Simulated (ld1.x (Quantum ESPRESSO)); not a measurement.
**Iodine: generating and testing an RRKJ potential**

Aim: build the potential from the settings below, then test how well it stands in for the atom: other configurations, scattering, ghost states and the plane-wave cutoff that it needs.

The numbers are computed with ld1.x (Quantum ESPRESSO) 7.5 (PBE, scalar-relativistic, spin-unpolarised reference atom).

**1. The atom and the settings**

The settings as typed:

- element: iodine (I, Z = 53)
- type: norm-conserving RRKJ (Kleinman–Bylander form)
- frozen core: [Kr]
- valence charge: 17
- reference configuration: 4d10 5s2 5p5
- partial waves: 5s (bound): rc 1.55 bohr; 5p (bound): rc 1.65 bohr; 4d (bound): rc 1.40 bohr
- local potential: all-electron potential smoothed inside 1.15 bohr (lloc = -1)
- core correction: not asked for

An earlier all-electron run gives the scale for the radii.

All-electron outer shells of the reference configuration (PBE, scalar-relativistic, ld1.x):

```
shell  level (eV)  outermost node (bohr)  outermost maximum (bohr)
   4s     -180.60                   0.37                      0.68
   4p     -127.57                   0.37                      0.72
   4d      -50.28                   0.35                      0.78
   5s      -17.41                   0.88                      1.70
   5p       -7.09                   0.96                      2.02
```

**2. Generating the potential**

The input, I.in:

```
 &input
   title='I', zed=53., rel=1, dft='PBE', iswitch=3,
   config='[Kr] 4d10 5s2 5p5',
   nld=3, rlderiv=1.80, eminld=-6.0, emaxld=5.0, deld=0.02
 /
 &inputp
   pseudotype=2, tm=.false., lloc=-1, rcloc=1.15,
   nlcc=.false.,
   file_pseudopw='I.UPF', file_wfcaegen='ae.wfc', file_wfcncgen='nc.wfc', file_beta='beta', file_chi='chi'
 /
3
5S  1  0   2.00   0.00  1.55  1.55  0.0
5P  2  1   5.00   0.00  1.65  1.65  0.0
4D  3  2  10.00   0.00  1.40  1.40  0.0
 &test
   configts(1)='4d10 5s2 5p5'
 /
```

Launch:

```bash
ld1.x < I.in > I.out
```

Output in I.out (without the banner and most projector matrices):

```text
     Program LD1 v.7.5
     --------------------------- All-electron run ----------------------------

     I
     scalar relativistic calculation

     atomic number is 53.00
     dft =PBE   lsd =0 sic =0 latt =0  beta=0.20 tr2=1.0E-14
     Exchange-correlation= PBE
                           (   1   4   3   4   0   0   0)
     mesh =1247 r(mesh) =  99.95380 a.u. xmin = -7.00 dx = 0.01250
     1 Ry =  13.60569312 eV, c = 137.03599908

     n l     nl                  e(Ry)          e(Ha)          e(eV)
     1 0     1S 1( 2.00)     -2424.3583     -1212.1792    -32985.0753
     2 0     2S 1( 2.00)      -374.5694      -187.2847     -5096.2757
     2 1     2P 1( 6.00)      -336.1798      -168.0899     -4573.9590
     3 0     3S 1( 2.00)       -75.5998       -37.7999     -1028.5883
     3 1     3P 1( 6.00)       -63.1611       -31.5805      -859.3504
     4 0     4S 1( 2.00)       -13.2735        -6.6367      -180.5947
     4 1     4P 1( 6.00)        -9.3762        -4.6881      -127.5694
     3 2     3D 1(10.00)       -44.5378       -22.2689      -605.9680
     4 2     4D 1(10.00)        -3.6954        -1.8477       -50.2791
     5 0     5S 1( 2.00)        -1.2794        -0.6397       -17.4072
     5 1     5P 1( 5.00)        -0.5208        -0.2604        -7.0858

     final scf error:  6.9E-15 reached in  24 iterations

     Etot =  -14232.800439 Ry,   -7116.400219 Ha, -193647.115053 eV

     Ekin =   14939.887313 Ry,    7469.943657 Ha,  203267.522078 eV
     Encl =  -34438.631382 Ry,  -17219.315691 Ha, -468561.450163 eV
     Eh   =    5627.968328 Ry,    2813.984164 Ha,   76572.409982 eV
     Exc  =    -362.024698 Ry,    -181.012349 Ha,   -4925.596949 eV

     normalization and overlap integrals

     s(1S/1S) =  1.000000  <r> =   0.0272  <r2> =    0.0010  r(max) =   0.0175
     s(2S/2S) =  1.000000  <r> =   0.1172  <r2> =    0.0162  r(max) =   0.0995
     s(2P/2P) =  1.000000  <r> =   0.1025  <r2> =    0.0128  r(max) =   0.0794
     s(3S/3S) =  1.000000  <r> =   0.3141  <r2> =    0.1127  r(max) =   0.2843
     s(3P/3P) =  1.000000  <r> =   0.3121  <r2> =    0.1130  r(max) =   0.2807
     s(4S/4S) =  1.000000  <r> =   0.7400  <r2> =    0.6185  r(max) =   0.6820
     s(4P/4P) =  1.000000  <r> =   0.7920  <r2> =    0.7147  r(max) =   0.7169
     s(3D/3D) =  1.000000  <r> =   0.2886  <r2> =    0.0986  r(max) =   0.2327
     s(4D/4D) =  1.000000  <r> =   0.9213  <r2> =    0.9944  r(max) =   0.7825
     s(5S/5S) =  1.000000  <r> =   1.9657  <r2> =    4.3827  r(max) =   1.6984
     s(5P/5P) =  1.000000  <r> =   2.4752  <r2> =    7.0926  r(max) =   2.0233

     ------------------------ End of All-electron run ------------------------

     --------------------- Generating NC pseudopotential ---------------------

      Generating local potential from pseudized AE potential:
      Matching radius rcloc =   1.1500

      Local pseudo, rcloc= 1.138 Estimated cut-off energy=    19.26 Ry

      Wfc   5S  rcut= 1.537  Estimated cut-off energy=       51.24 Ry
      This function has    0 nodes for 0 < r <    1.537

      Wfc   5P  rcut= 1.657  Estimated cut-off energy=       61.81 Ry
      This function has    0 nodes for 0 < r <    1.657

      Wfc   4D  rcut= 1.391  Estimated cut-off energy=      123.37 Ry
      This function has    0 nodes for 0 < r <    1.391

     ------------------- End of pseudopotential generation -------------------

     [... the all-electron block is printed once more ...]


     Computing logarithmic derivative in   1.79675
     Computing logarithmic derivative in   1.79675
     Computing the partial wave expansion
     R is outside the sphere for l=    0 j= 0.00
     R is outside the sphere for l=    1 j= 0.00
     R is outside the sphere for l=    2 j= 0.00

     ---------------------- Testing the pseudopotential ----------------------

     I
     scalar relativistic calculation

     atomic number is 53.00   valence charge is 17.00
     dft =PBE   lsd =0 sic =0 latt =0  beta=0.20 tr2=1.0E-14
     mesh =1247 r(mesh) =  99.95380 xmin = -7.00 dx = 0.01250

     n l     nl             e AE (Ry)        e PS (Ry)    De AE-PS (Ry)
     3 2     4D   1(10.00)       -3.69545       -3.69545        0.00000
     1 0     5S   1( 2.00)       -1.27940       -1.27941        0.00001
     2 1     5P   1( 5.00)       -0.52079       -0.52079        0.00000

     eps = 5.4E-15  iter =  6

     Etot =  -14232.800439 Ry,   -7116.400219 Ha, -193647.115053 eV
     Etotps =  -217.907114 Ry,    -108.953557 Ha,   -2964.777323 eV

     Ekin =     137.639212 Ry,      68.819606 Ha,    1872.676883 eV
     Encl =    -513.334031 Ry,    -256.667016 Ha,   -6984.265301 eV
     Ehrt =     182.327437 Ry,      91.163718 Ha,    2480.691151 eV
     Ecxc =     -21.765321 Ry,     -10.882661 Ha,    -296.132284 eV
     Epseu=      -2.774410 Ry,      -1.387205 Ha,     -37.747772 eV

     ---------------------- End of pseudopotential test ----------------------
```

It took 1.3 s on 1 thread of Neoverse-V2, shared host. (Generation and the later configuration tests together.)

All-electron and pseudo partial waves u(r) = r·R(r), from the program's wave files:

| r (bohr) | 5s AE | 5s PS | 4d AE | 4d PS |
| --- | --- | --- | --- | --- |
| 0.082 | -0.1857 | 0.0157 | -0.2828 | 0.0059 |
| 0.165 | 0.1401 | 0.0320 | -0.6104 | 0.0456 |
| 0.248 | 0.2722 | 0.0492 | -0.5003 | 0.1423 |
| 0.330 | 0.0907 | 0.0680 | -0.1238 | 0.2984 |
| 0.413 | -0.1708 | 0.0898 | 0.3099 | 0.5026 |
| 0.495 | -0.3548 | 0.1155 | 0.6716 | 0.7210 |
| 0.578 | -0.4214 | 0.1470 | 0.9297 | 0.9236 |
| 0.660 | -0.3817 | 0.1850 | 1.0783 | 1.0755 |
| 0.742 | -0.2694 | 0.2306 | 1.1400 | 1.1617 |
| 0.825 | -0.1154 | 0.2848 | 1.1375 | 1.1795 |
| 0.908 | 0.0527 | 0.3466 | 1.0914 | 1.1384 |
| 0.990 | 0.2147 | 0.4137 | 1.0199 | 1.0584 |
| 1.072 | 0.3620 | 0.4846 | 0.9349 | 0.9591 |
| 1.155 | 0.4906 | 0.5571 | 0.8437 | 0.8548 |
| 1.238 | 0.5963 | 0.6270 | 0.7530 | 0.7562 |
| 1.320 | 0.6787 | 0.6897 | 0.6673 | 0.6677 |
| 1.402 | 0.7404 | 0.7429 | 0.5877 | 0.5877 |
| 1.485 | 0.7842 | 0.7844 | 0.5141 | 0.5141 |
| 1.568 | 0.8116 | 0.8116 | 0.4479 | 0.4479 |
| 1.650 | 0.8249 | 0.8249 | 0.3896 | 0.3896 |
| 1.733 | 0.8266 | 0.8266 | 0.3375 | 0.3375 |
| 1.815 | 0.8189 | 0.8189 | 0.2921 | 0.2921 |
| 1.898 | 0.8033 | 0.8033 | 0.2519 | 0.2519 |
| 1.980 | 0.7818 | 0.7818 | 0.2173 | 0.2173 |
| 2.062 | 0.7558 | 0.7558 | 0.1872 | 0.1872 |
| 2.145 | 0.7260 | 0.7260 | 0.1607 | 0.1607 |

[end of part 1 of 2]
